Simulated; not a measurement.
# PdPt3Se8: what a guessed cell relaxes into, part 2 of 2

Aim: relax a trial structure of PdPt3Se8 and see where it ends, then test the end with a random kick.

DFT PBE, scalar-relativistic, plane waves, PAW.

### 7 Random kick, then relaxation

Atoms are moved at random (σ = 0.1 Å a coordinate) and the cell is strained at random (σ = 1.5 % a component).

input.yaml

```yaml
crystal:
  lattice:
    - [3.7140909887, -0.0328492924, -0.0093920648]
    - [-1.885493816, 3.3378968239, 0.0049478863]
    - [-0.0625913008, 0.0019380767, 25.4549053382]
  atoms:
    - { symbol: Pd, position: [-0.0685487133, -0.0567943454, 0.0032786928] }
    - { symbol: Pt, position: [-0.0164683029, 0.0173141032, 0.2473374993] }
    - { symbol: Pt, position: [0.0776102882, 0.0344060923, 0.497493689] }
    - { symbol: Pt, position: [-0.0225739013, -0.0112454117, 0.7534801065] }
    - { symbol: Se, position: [0.3222839213, 0.6163768974, 0.0572642205] }
    - { symbol: Se, position: [0.3118264267, 0.6777873507, 0.3008660578] }
    - { symbol: Se, position: [0.3380166954, 0.6615263385, 0.5478008353] }
    - { symbol: Se, position: [0.3193290569, 0.654257344, 0.8017802788] }
    - { symbol: Se, position: [0.730968547, 0.3851109891, 0.1936449911] }
    - { symbol: Se, position: [0.6203927792, 0.3321071202, 0.4433457136] }
    - { symbol: Se, position: [0.701488092, 0.3385918382, 0.704433174] }
    - { symbol: Se, position: [0.6856751107, 0.3505616836, 0.9492747414] }
basis:
  ecutwfc: 420
kpoints:
  mp_grid: { grid: [6, 6, 1] }
hamiltonian:
  xc: pbe
scf:
  occupations: { method: gaussian, width: 0.1 }
  lower_state_search: "off"
output:
  forces: true
  stress: true
  eigenvalues: true
relax:
  adjacent_minimum: "off"
  f_tol: 0.025
  max_steps: 60
  cell: { stress_tol: 0.25 }
```

Command:

```
$ dft run input.yaml --threads 4 --pin off --max-ram 8192MiB --backend cpu --events-out ev --progress --plain --runs-dir out
```

The log of the run:

```text
Warning: RAYON_NUM_THREADS=4 ignored (pool sized by the plan → 4); use --threads N
Engine: dft, x86_64-unknown-linux-gnu
Pseudopotentials: kind: paw
Pseudopotential: Pd, paw, valence charge 18, recommended cutoff 420 eV (normal), Pd.paw
Pseudopotential: Pt, paw, valence charge 18, recommended cutoff 420 eV (normal), Pt.paw
Pseudopotential: Se, paw, valence charge 16, recommended cutoff 420 eV (normal), Se.paw
Functional definition: PBE
  parameter kappa = 0.804
  parameter beta = 0.06672455060314922
  exchange = pbe_x(kappa = kappa, mu = beta*pi^2/3)
  correlation = pbe_c(beta = beta)
Crystal: 12 atoms, lattice volume = 313.992 Å³
Basis set: ecut = 420 eV, 6151 PW (Γ), exchange–correlation on 50×54×360 points (8 copies of the dense FFT grid, shifted against one another)
Bands: 120, of which v1, the nominal top of the filled ones, is band 100 counted from 1 (99 counted from 0)
Symmetry: 1 space group operations
Space group: P1 (ITA 1), of the structure as read, at distance tolerance 6.8e-5 Å
k-points: 20 of 36 (time reversal used)
Non-local potential: Pd, projectors of the file, l = 0: 2, l = 1: 2, l = 2: 2, l = 3: 1
Non-local potential: Pt, projectors of the file, l = 0: 3, l = 1: 2, l = 2: 2, l = 3: 1
Non-local potential: Se, projectors of the file, l = 0: 2, l = 1: 2, l = 2: 3, l = 3: 1
PAW form: soft (Blöchl's): semilocal exchange-correlation on the pseudo side does not see the compensation charge
PAW one-centre angular grid: Pd, 590 points (default); XC on 64 Gauss nodes
PAW one-centre angular grid: Pt, 590 points (default); XC on 64 Gauss nodes
PAW one-centre angular grid: Se, 590 points (default); XC on 64 Gauss nodes
Initial density: superposition of atomic densities (neutral atoms: chi_scale 0, normalization atom), corrected by the library's trained network
Initial wavefunctions: pseudopotential atomic-orbital guess
Functional: x = pbe(κ = 0.804, μ = 0.2195149727645171), c = pbe(β = 0.06672455060314922)
SCF iter   1: F=—  HF=-88297.168493 eV  |F-HF|=—  |Δ(HF+E_count)|=         —  Δρ=3.93e-3  dr2=5.04e-2  ethr=1.77e-3  ⟨swp⟩=5.0  Hψ=8190  notcnv=0  defer=95
preconditioner: auto → LDOS  [insulator: Δε(μ)=0.271 eV  Ē_g=9.471 eV  σ=0.100 eV  W_gap=0.94  n_scr=98 (ndim 8)  ℏωp=19.7 eV  f_vac=0.215  D(μ)=0.17/eV (n_scr^D=2)  ε∞_Penn≈5.3  β→1.0]
SCF iter   2: F=—  HF=-88297.176446 eV  |F-HF|=—  |Δ(HF+E_count)|=   7.95e-3  Δρ=2.98e-3  dr2=8.21e-2  ethr=2.52e-5  ⟨swp⟩=2.0  Hψ=3713  notcnv=0  defer=183
SCF iter   3: F=—  HF=-88297.170753 eV  |F-HF|=—  |Δ(HF+E_count)|=   5.69e-3  Δρ=1.53e-3  dr2=3.63e-2  ethr=2.52e-5  ⟨swp⟩=2.0  Hψ=3191  notcnv=0  defer=183
SCF iter   4: F=—  HF=-88297.166630 eV  |F-HF|=—  |Δ(HF+E_count)|=   4.12e-3  Δρ=5.26e-4  dr2=4.67e-3  ethr=1.81e-5  ⟨swp⟩=2.0  Hψ=2841  notcnv=0  defer=183
SCF iter   5: F=—  HF=-88297.166300 eV  |F-HF|=—  |Δ(HF+E_count)|=   3.29e-4  Δρ=2.34e-4  dr2=2.05e-3  ethr=2.34e-6  ⟨swp⟩=2.0  Hψ=2649  notcnv=0  defer=183
SCF iter   6: F=—  HF=-88297.166228 eV  |F-HF|=—  |Δ(HF+E_count)|=   7.19e-5  Δρ=1.33e-4  dr2=1.22e-3  ethr=1.03e-6  ⟨swp⟩=1.0  Hψ=2160  notcnv=0  defer=183
SCF iter   7: F=—  HF=-88297.166143 eV  |F-HF|=—  |Δ(HF+E_count)|=   8.54e-5  Δρ=8.99e-5  dr2=4.43e-4  ethr=6.10e-7  ⟨swp⟩=1.1  Hψ=2166  notcnv=0  defer=183
SCF iter   8: F=—  HF=-88297.166077 eV  |F-HF|=—  |Δ(HF+E_count)|=   6.56e-5  Δρ=4.82e-5  dr2=4.66e-5  ethr=2.21e-7  ⟨swp⟩=1.4  Hψ=2184  notcnv=0  defer=183
SCF iter   9: F=—  HF=-88297.166165 eV  |F-HF|=—  |Δ(HF+E_count)|=   8.72e-5  Δρ=2.56e-5  dr2=1.23e-5  ethr=2.33e-8  ⟨swp⟩=2.0  Hψ=2748  notcnv=0  defer=183
SCF iter  10: F=—  HF=-88297.166164 eV  |F-HF|=—  |Δ(HF+E_count)|=   4.32e-7  Δρ=1.20e-5  dr2=1.11e-6  ethr=6.13e-9  ⟨swp⟩=2.0  Hψ=2755  notcnv=0  defer=183
SCF iter  11: F=—  HF=-88297.166164 eV  |F-HF|=—  |Δ(HF+E_count)|=   1.69e-8  Δρ=5.54e-6  dr2=3.57e-7  ethr=5.57e-10  ⟨swp⟩=2.0  Hψ=2883  notcnv=0  defer=183
SCF iter  12: F=—  HF=-88297.166164 eV  |F-HF|=—  |Δ(HF+E_count)|=   1.07e-8  Δρ=2.35e-6  dr2=1.69e-7  ethr=1.78e-10  ⟨swp⟩=2.0  Hψ=2657  notcnv=0  defer=183
SCF iter  13: F=-88297.166164 eV  HF=-88297.166164 eV  |F-HF|=3.38e-8  |Δ(HF+E_count)|=   1.14e-8  Δρ=1.18e-6  dr2=3.57e-8  ethr=5.00e-11  ⟨swp⟩=11.4  Hψ=9331  notcnv=0
SCF 1 converged in 13 iterations: F = -88297.166164 eV  dr2 = 3.57e-8
relax step   1: F+E_penalty+E_count = -88297.16616410 eV  Δ(F+E_penalty+E_count) = +0.000e0 eV  max|allowed force component| = 4.401e0 eV/Å  Δτ_max = 0.0000 Å  P = +0.374 GPa  Ω = 313.992 Å³  (13 SCF iters, dr2 threshold 1.00e-7 eV, accepted)
[... 17 lines left out ...]
relax step   2: F+E_penalty+E_count = -88298.78637204 eV  Δ(F+E_penalty+E_count) = -1.620e0 eV  max|allowed force component| = 6.628e-1 eV/Å  Δτ_max = 0.1948 Å  P = +0.779 GPa  Ω = 307.736 Å³  energy of the carried Pulay correction = +9.631e-4 eV  (10 SCF iters, dr2 threshold 1.20e-6 eV, accepted)
[... 13 lines left out ...]
relax step   3: F+E_penalty+E_count = -88298.87989594 eV  Δ(F+E_penalty+E_count) = -9.352e-2 eV  max|allowed force component| = 1.514e-2 eV/Å  Δτ_max = 0.0546 Å  P = -0.159 GPa  Ω = 310.353 Å³  energy of the carried Pulay correction = +5.579e-4 eV  (8 SCF iters, dr2 threshold 1.20e-6 eV, accepted)
[... 12 lines left out ...]
relax step   4: F+E_penalty+E_count = -88298.88160697 eV  Δ(F+E_penalty+E_count) = -1.711e-3 eV  max|allowed force component| = 9.759e-3 eV/Å  Δτ_max = 0.0161 Å  P = +0.029 GPa  Ω = 309.169 Å³  energy of the carried Pulay correction = +7.409e-4 eV  (7 SCF iters, dr2 threshold 4.22e-7 eV, accepted)
[... 12 lines left out ...]
relax step   5: F+E_penalty+E_count = -88298.88082138 eV  Δ(F+E_penalty+E_count) = +7.856e-4 eV  max|allowed force component| = 9.782e-3 eV/Å  Δτ_max = 0.0000 Å  P = +0.029 GPa  Ω = 309.169 Å³  stress off target by 6.27e-2 GPa  SCF on the basis re-selected at this cell (its energy is not comparable with the rows above)  (7 SCF iters)
basis re-selected at this cell: Δ(F+E_penalty+E_count) = +7.856e-4 eV, ΔP = +0.000 GPa vs the last step (what re-selecting the basis moved, of the pressure what is left beyond the Pulay correction that the steps carried, after the strain that the cell walked since its last selection, with what the two solves' SCF thresholds leave and, on support functions, any second-order correction that the steps lacked; it is no measure of the basis error at this ecutwfc). The dense FFT grid was sized anew with the basis: this SCF ran on 27×27×180 points, the steps before it on 25×27×180, so part of this shift can come from that change (see relax.cell in the input reference). This SCF's stress stands 6.27e-2 GPa from its target on what of the cell is left free (relax.cell.stress_tol is 2.50e-1 GPa) and its largest allowed force component is 9.78e-3 eV/Å (relax.f_tol is 2.50e-2 eV/Å): within both
SCF converged after 7 iterations
Free energy (F): -88298.880821 eV
Harris-Foulkes:  -88298.880821 eV  (|F-HF|=3.06e-10)
Internal energy: -88298.880821 eV  (E = F + TS)
E sigma→0 (E₀):  -88298.880821 eV
Fermi energy:    8.969845 eV
--- Per-component energies (eV) ---
  E_band       = -4566.677877
  E_kinetic    = 3363.799619
  E_local      = -36320.966516  (includes V_loc(G=0)·N_el)
  E_nonlocal   = -3946.648312
  E_hartree    = 16844.647236
  E_xc         = -1784.205502
  E_vxc        = -1900.862076  (∫ρ·V_xc dr)
  E_paw        = -47406.121081  (= ΣΔE_a)
  E_vpaw       = 548.706333  (= ΣTr[D̂ρ^β])
  E_aug_tail   = -0.004040  (compensation charges beyond the density's cutoff)
  E_ewald      = -19049.382226
  E_smearing   = -0.000000  (= −TS)
  E_closure    = 0.000000  (closes the sum)
  Σ components = -88298.880821   (vs F -88298.880821, Δ=0.00e0)
--- Forces (eV/Å), atoms counted from 1 ---
  atom   1  Pd    -0.00379102    -0.00083993     0.00231406
  atom   2  Pt    -0.00275244    -0.00315485    -0.00020490
  atom   3  Pt     0.00214088    -0.00210731     0.00642768
  atom   4  Pt     0.00086006    -0.00091396     0.00120694
  atom   5  Se     0.00340878     0.00102514    -0.00467755
  atom   6  Se    -0.00046661     0.00492058    -0.00706696
  atom   7  Se     0.00101291     0.00561688    -0.00978199
  atom   8  Se     0.00014194     0.00571598     0.00431394
  atom   9  Se     0.00352396    -0.00410695     0.00353346
  atom  10  Se    -0.00385122    -0.00380952     0.00648302
  atom  11  Se    -0.00110757    -0.00473880    -0.00288569
  atom  12  Se     0.00088022     0.00239240     0.00033986
  max |Σ_I F_I| component: 1.86e-6 eV/Å
--- Stress (GPa, compression-positive) ---
        0.048554      -0.010319       0.000096
       -0.010319       0.054639       0.006799
        0.000096       0.006799      -0.014828
  P = ⅓ Tr σ = 0.0295 GPa (0.295 kbar)
--- Band table (eV; the first three rows and the last of 20) ---
  k-point 0: bands = ["-90.2414", "-90.2385", "-90.2351", "-76.6337", "-44.4700", "-44.4691", "-44.4668", "-44.4663", "-44.4638", "-44.4633", "-44.3936", "-44.3899", "-44.3863", "-42.3603", "-42.3600", "-42.2825", "-39.1964", "-39.1964", "-39.1878", "-39.1877", "-39.1867", "-39.1866", "-39.1856", "-39.1856", "-39.1815", "-39.1815", "-39.1785", "-39.1785", "-39.1637", "-39.1635", "-39.1537", "-39.1535", "-39.1521", "-39.1521", "-39.1518", "-39.1518", "-39.1510", "-39.1463", "-39.1463", "-39.1435", "-39.1434", "-39.1409", "-39.1387", "-39.1387", "-39.1335", "-39.1306", "-39.0647", "-39.0647", "-39.0593", "-39.0592", "-39.0500", "-39.0499", "-39.0438", "-39.0436", "-39.0434", "-39.0378", "-5.7878", "-5.7694", "-5.7514", "-5.2994", "-4.0466", "-3.9993", "-3.9706", "-3.7895", "3.0091", "3.1311", "3.1327", "3.1355", "3.1365", "3.1367", "3.1378", "3.1554", "3.2551", "3.5437", "3.5441", "3.6410", "5.3667", "5.3681", "5.3711", "5.3720", "5.3734", "5.3744", "5.3771", "5.3781", "6.7894", "6.8367", "6.8405", "7.0366", "7.1674", "7.8004", "7.8246", "8.1082", "8.1127", "8.1247", "8.1263", "8.1360", "8.1381", "8.3833", "8.3896", "8.3912", "10.5495", "10.5507", "11.0502", "11.0547", "11.0815", "11.0839", "11.1101", "11.1119", "12.7347", "13.3474", "13.5195", "13.6194", "13.7112", "13.7954", "13.9958", "14.6036", "15.9914", "16.4614", "16.4627", "16.4951"]
[... 3 lines left out ...]
--- Relaxed structure (4 steps of the walk, 4 accepted, 1 SCFs on fresh bases) ---
  F+E_penalty+E_count = -88298.88082138 eV   max|allowed force component| = 9.782e-3 eV/Å   (the final SCF, on the basis selected at the relaxed cell)
  cell:  # Å, volume = 309.1687 Å³
    - [3.7506698683433646, 0.0004824113093846766, 0.0047477560597808804]
    - [-1.8748574305375283, 3.2474658680613544, 0.01736235558539242]
    - [0.03485699827417442, 0.15151336811702726, 25.38202740697948]
  atoms:
    - { symbol: Pd, position: [-0.01684298475021022, -0.023915309965126013, 0.0025135861238849595] }
    - { symbol: Pt, position: [0.007000774797748292, 0.021708553735307865, 0.24632193164333333] }
    - { symbol: Pt, position: [0.011331894045980659, 0.009171466109801747, 0.4972059066674151] }
    - { symbol: Pt, position: [-0.001406228179476287, -0.006895477780981065, 0.7539421923744329] }
    - { symbol: Se, position: [0.3132123674325248, 0.6381368763952775, 0.053801586270745556] }
    - { symbol: Se, position: [0.33693740714733916, 0.6832640683248776, 0.29785949647654686] }
    - { symbol: Se, position: [0.3412217097015268, 0.6707953529257485, 0.5487407930729621] }
    - { symbol: Se, position: [0.32854100808516196, 0.6547502976630664, 0.8053991624463807] }
    - { symbol: Se, position: [0.6768251681812195, 0.359844769031191, 0.1948351099738719] }
    - { symbol: Se, position: [0.6814239431627841, 0.3474364033472707, 0.4457302018366908] }
    - { symbol: Se, position: [0.6686589030386656, 0.33143211714432935, 0.7024444350484019] }
    - { symbol: Se, position: [0.6530960372367355, 0.3142708831692359, 0.9512055981653335] }
```

Wall time 2.6 min (4 threads of Intel Xeon Platinum 8259CL at 2.50GHz (Skylake/Cascade Lake), shared host); peak memory 1.5 GiB.

Step by step:

```
step  E - E(step 1) (eV/cell)  largest force component (eV/Å)  pressure (GPa)  volume (Å³)
   1                   0.0000                          4.4007            0.37       313.99
   2                  -1.6202                          0.6628            0.78       307.74
   3                  -1.7137                          0.0151           -0.16       310.35
   4                  -1.7154                          0.0098            0.03       309.17
   5                  -1.7147                          0.0098            0.03       309.17
```

Step 1 is the start. Step 5 repeats the geometry before it on a plane-wave basis chosen anew for that cell, so its energy need not be comparable with the rows above.

|  | before | after | change |
| --- | --- | --- | --- |
| a (Å) | 3.714 | 3.751 | +1.0 % |
| b (Å) | 3.834 | 3.750 | -2.2 % |
| c (Å) | 25.455 | 25.383 | -0.3 % |
| α (°) | 89.85 | 89.48 | -0.4 % |
| β (°) | 90.29 | 89.85 | -0.5 % |
| γ (°) | 119.97 | 119.99 | 0.0 % |
| volume (Å³/atom) | 26.17 | 25.76 | -1.5 % |
| shortest distance (Å) | 2.233 | 2.526 | +13.1 % |
| space group (0.01 Å) | P1 | P1 | same |

Change from the reference: +0.1 meV/atom, +1.5 % in volume. At a tolerance of 0.1 Å, which suits this loose relaxation, its space group is Cm.

### 8 Summary of results

What follows sums up all 2 parts.

```
                              quantity                                                                        value
symmetry at the end (tolerance 0.02 Å)                                                  space group P-3m1 (No. 164)
                     conventional cell  a = 3.752 Å, b = 3.752 Å, c = 25.001 Å, α = 90.00°, β = 90.00°, γ = 120.00°
                                volume                                                                25.39 Å³/atom
              energy over the elements                                                                -0.36 eV/atom
                       gap on the mesh                                                                      0.42 eV
```

The space group P-3m1 (No. 164) is kept, at nearly the size of the first guess. A negative formation energy is needed for stability but isn't enough; other structures and compounds were not set against it here. The kick test gives no clear verdict at this accuracy. These runs have no spin-orbit coupling; with Pt it would split and shift bands. Where a structure here is layered, its layers are held mostly by dispersion, which this level lacks, so their spacing and the stiffness across them are unreliable there.
